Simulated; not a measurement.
# K3C4: a trial structure relaxed, part 2 of 2

The task: take a trial cell of K3C4 to zero force and stress.

DFT PBE, scalar-relativistic, plane waves, PAW. Earlier steps stand in the parts before.

## 4. A further run, with the input changed

Input file input.yaml:

```yaml
crystal:
  lattice:
    - [5.1570425294, 0.0, 0.0]
    - [0.0, 5.1570425294, 0.0]
    - [0.0, 0.0, 5.1570425294]
  atoms:
    - { symbol: K, position: [0.0, 0.0, 0.5] }
    - { symbol: K, position: [0.0, 0.5, 0.0] }
    - { symbol: K, position: [0.5, 0.0, 0.0] }
    - { symbol: C, position: [0.3918689871, 0.3918689871, 0.3918689871] }
    - { symbol: C, position: [0.3918689871, 0.6081310129, 0.6081310129] }
    - { symbol: C, position: [0.6081310129, 0.3918689871, 0.6081310129] }
    - { symbol: C, position: [0.6081310129, 0.6081310129, 0.3918689871] }
basis:
  ecutwfc: 420
kpoints:
  mp_grid: { grid: [6, 6, 6] }
hamiltonian:
  xc: pbe
scf:
  occupations: { method: gaussian, width: 0.1 }
  max_iter: 50
output:
  forces: true
  eigenvalues: true
  stress: true
total_charge: -4
```

On the command line:

```bash
$ dft run input.yaml --threads 1 --pin off --max-ram 2048MiB --backend cpu --events-out ev --progress --plain --runs-dir out
```

The program printed, cut to the lines that bear on the results:

```text
Warning: RAYON_NUM_THREADS=1 ignored (pool sized by the plan → 1); use --threads N
[...]
Pseudopotentials: kind: paw
Pseudopotential: K, paw, valence charge 9, recommended cutoff 420 eV (normal), K.paw
Pseudopotential: C, paw, valence charge 4, recommended cutoff 420 eV (normal), C.paw
Functional definition: PBE
[...]
Crystal: 7 atoms, lattice volume = 137.152 Å³
Basis set: ecut = 420 eV, 2721 PW (Γ), exchange–correlation on 72×72×72 points (8 copies of the dense FFT grid, shifted against one another)
Bands: 31, of which v1, the nominal top of the filled ones, is band 24 counted from 1 (23 counted from 0)
Symmetry: 24 space group operations
Space group: P-43m (ITA 215), of the structure as read, at distance tolerance 5.2e-5 Å
k-points: 20 of 216 (time reversal used)
[...]
SCF iter   1: F=—  HF=-5594.556791 eV  |F-HF|=—  |Δ(HF+E_count)|=         —  Δρ=1.13e-1  dr2=3.22e1  ethr=1.77e-3  ⟨swp⟩=6.8  Hψ=3036  notcnv=0
[...]
SCF iter   9: F=-5583.647235 eV  HF=-5583.647235 eV  |F-HF|=2.14e-9  |Δ(HF+E_count)|=   1.22e-6  Δρ=6.00e-6  dr2=5.94e-8  ethr=2.13e-10  ⟨swp⟩=9.2  Hψ=3359  notcnv=0
[...]
SCF converged after 9 iterations
Free energy (F): -5583.647235 eV
[...]
E sigma→0 (E₀):  -5583.633466 eV
Entropy (-TS):   -0.027538 eV (-3.934 meV/atom)
Fermi energy:    8.245512 eV
[...]
--- Forces (eV/Å), atoms counted from 1 ---
  atom   1  K     -0.00000000    -0.00000000     0.00000000
  atom   2  K     -0.00000000    -0.00000000     0.00000000
  atom   3  K     -0.00000000     0.00000000    -0.00000000
  atom   4  C      0.50608589     0.50608589     0.50608589
  atom   5  C      0.50608589    -0.50608589    -0.50608589
  atom   6  C     -0.50608589     0.50608589    -0.50608589
  atom   7  C     -0.50608589    -0.50608589     0.50608589
[...]
--- Stress (GPa, compression-positive) ---
      -12.679461       0.000000       0.000000
        0.000000     -12.679461       0.000000
       -0.000000       0.000000     -12.679461
  P = ⅓ Tr σ = -12.6795 GPa (-126.795 kbar)
--- Band table (eV; the first three rows and the last of 20) ---
[...]
```

Run time: 11 s. Hardware: 1 thread of Arm Neoverse V1, shared host; peak memory 0.33 GiB.

## 5. Can this result be trusted?

This run ends as converged. That alone doesn't make the input a sound one.

The suspect setting: total_charge is -4. The typed charge changes the electron count, so this is no longer the system that was meant.

To undo it: delete total_charge (the default then holds).

| run | ending | energy change | pressure (GPa) | gap (eV) | force (eV/Å) | cycles | time |
| --- | --- | --- | --- | --- | --- | --- | --- |
| step 3 | converged | - | 0.0 | 0.00 | 0.00 | - | 4.6 min |
| altered | converged | not comparable | -12.7 | 0.00 | 0.88 | 9 | 11 s |

Total energies don't compare across a change of charge; the pressure goes from 0.0 to -12.7 GPa and the largest force goes from 0.00 to 0.88 eV/Å. A charged periodic cell is neutralised by a uniform background, so its energy and pressure also depend on the cell's size.

## 6. Second relaxation, mesh chosen anew

Input file input.yaml:

```yaml
crystal:
  lattice:
    - [5.1570425294, 0.0, 0.0]
    - [0.0, 5.1570425294, 0.0]
    - [0.0, 0.0, 5.1570425294]
  atoms:
    - { symbol: K, position: [0.0, 0.0, 0.5] }
    - { symbol: K, position: [0.0, 0.5, 0.0] }
    - { symbol: K, position: [0.5, 0.0, 0.0] }
    - { symbol: C, position: [0.3918689871, 0.3918689871, 0.3918689871] }
    - { symbol: C, position: [0.3918689871, 0.6081310129, 0.6081310129] }
    - { symbol: C, position: [0.6081310129, 0.3918689871, 0.6081310129] }
    - { symbol: C, position: [0.6081310129, 0.6081310129, 0.3918689871] }
basis:
  ecutwfc: 420
kpoints:
  mp_grid: { grid: [8, 8, 8] }
hamiltonian:
  xc: pbe
scf:
  occupations: { method: gaussian, width: 0.1 }
output:
  forces: true
  stress: true
  eigenvalues: true
relax:
  adjacent_minimum: "off"
  f_tol: 0.01
  max_steps: 80
  cell: { stress_tol: 0.05 }
```

On the command line:

```bash
$ dft run input.yaml --threads 1 --pin off --max-ram 2048MiB --backend cpu --events-out ev --progress --plain --runs-dir out
```

The program printed, cut to the lines that bear on the results:

```text
Warning: RAYON_NUM_THREADS=1 ignored (pool sized by the plan → 1); use --threads N
[...]
[... 4 set-up lines as earlier in the session ...]
[...]
Crystal: 7 atoms, lattice volume = 137.152 Å³
Basis set: ecut = 420 eV, 2721 PW (Γ), exchange–correlation on 72×72×72 points (8 copies of the dense FFT grid, shifted against one another)
Bands: 29, of which v1, the nominal top of the filled ones, is band 22 counted from 1 (21 counted from 0)
[... 2 set-up lines as earlier in the session ...]
k-points: 35 of 512 (time reversal used)
[...]
       -0.000000      -0.007355       0.000000
       -0.000000       0.000000      -0.007355
  P = ⅓ Tr σ = -0.0074 GPa (-0.074 kbar)
--- Band table (eV; the first three rows and the last of 35) ---
[...]
--- Relaxed structure (1 steps of the walk, 1 accepted, 1 SCFs on fresh bases) ---
  F+E_penalty+E_count = -5609.42164728 eV   max|allowed force component| = 7.023e-4 eV/Å   (the final SCF, on the basis selected at the relaxed cell)
  cell:  # Å, volume = 137.1520 Å³
    - [5.1570425294, 0.0, 0.0]
    - [0.0, 5.1570425294, 0.0]
    - [0.0, 0.0, 5.1570425294]
  atoms:
    - { symbol: K, position: [0.0, 0.0, 0.49999999999999994] }
    - { symbol: K, position: [0.0, 0.49999999999999994, 0.0] }
    - { symbol: K, position: [0.49999999999999994, 0.0, 0.0] }
    - { symbol: C, position: [0.39186898709999995, 0.39186898709999995, 0.39186898709999995] }
    - { symbol: C, position: [0.39186898709999995, 0.6081310129, 0.6081310129] }
    - { symbol: C, position: [0.6081310129, 0.39186898709999995, 0.6081310129] }
    - { symbol: C, position: [0.6081310129, 0.6081310129, 0.39186898709999995] }
```

It took 35 s on 1 thread of Arm Neoverse V1, shared host; peak memory 0.39 GiB.

Relaxation path:

```csv
step,energy from step 1 (eV/cell),largest force component (eV/Å),pressure (GPa),volume (Å³)
1,0.0000,0.0008,-0.01,137.15
2,0.0000,0.0007,-0.01,137.15
```

Step 1 is the start. Step 2 repeats the geometry before it on a plane-wave basis chosen anew for that cell, so its energy need not be comparable with the rows above.

|  | before | after | change |
| --- | --- | --- | --- |
| a (Å) | 5.157 | 5.157 | 0.0 % |
| b (Å) | 5.157 | 5.157 | 0.0 % |
| c (Å) | 5.157 | 5.157 | 0.0 % |
| volume (Å³/atom) | 19.59 | 19.59 | 0.0 % |
| shortest distance (Å) | 1.577 | 1.577 | 0.0 % |
| space group (0.01 Å) | P-43m | P-43m | same |

Forces and stress were held to the start's 24 operations: a distortion of lower symmetry was not tested.

## 7. Results

The summary covers parts 1 to 2. Changes of volume or cell count from the first structure of part 1.

```
                              quantity                                                                      value
symmetry at the end (tolerance 0.05 Å)                                                space group P-43m (No. 215)
                     conventional cell  a = 5.157 Å, b = 5.157 Å, c = 5.157 Å, α = 90.00°, β = 90.00°, γ = 90.00°
                                volume                                                              19.59 Å³/atom
              energy over the elements                                                              +1.10 eV/atom
                       gap on the mesh                                                               none (metal)
```

In words: The space group P-43m (No. 215) is kept, and the volume per atom shrinks by 49.2 % from the first guess. The formation energy is positive, so the separate elements lie lower. No finished test with a distortion of lower symmetry is shown, so the end may be a saddle point.
